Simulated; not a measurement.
# Pt: the cost of one run

Program: an electronic-structure code. Level of theory: DFT r2SCAN, scalar-relativistic, plane waves, PAW. These are calculated values, not measurements.

### 1 The system as given

It takes space group R-3m (No. 166, trigonal). The conventional cell has a = 3.008 Å, b = 3.008 Å, c = 5.826 Å, α = 90.00°, β = 90.00°, γ = 120.00°. Around Pt (site symmetry -3m) lie 6 Pt at 2.61 Å.

As a file:

```
Pt
1.0
     1.50391    0.86828    1.94204
    -1.50391    0.86828    1.94204
     0.00000   -1.73656    1.94204
Pt
1
Direct
  0.00000 0.00000 0.00000
```

This is candidate A: alpha-mercury type (R-3m, No. 166).

(A quick probe on a coarse mesh, which set the mesh and smearing, is not shown.)

### 3 Rough relaxation on the coarse mesh (candidate A)

Input file input.yaml:

```yaml
crystal:
  lattice:
    - [1.5039051502, 0.8682800433, 1.9420365441]
    - [-1.5039051502, 0.8682800433, 1.9420365441]
    - [0.0, -1.7365600866, 1.9420365441]
  atoms:
    - { symbol: Pt, position: [0.0, 0.0, 0.0] }
basis:
  ecutwfc: 500
kpoints:
  mp_grid: { grid: [9, 9, 9] }
hamiltonian:
  xc: r2scan
scf:
  occupations: { method: gaussian, width: 0.1 }
  lower_state_search: "off"
output:
  forces: true
  stress: true
  eigenvalues: true
relax:
  adjacent_minimum: "off"
  f_tol: 0.04
  max_steps: 70
  cell: { stress_tol: 0.4 }
```

What time and memory should one allow on 1 thread of an x86-64 CPU, shared host?

About 48 s, with a peak of 0.41 GiB.
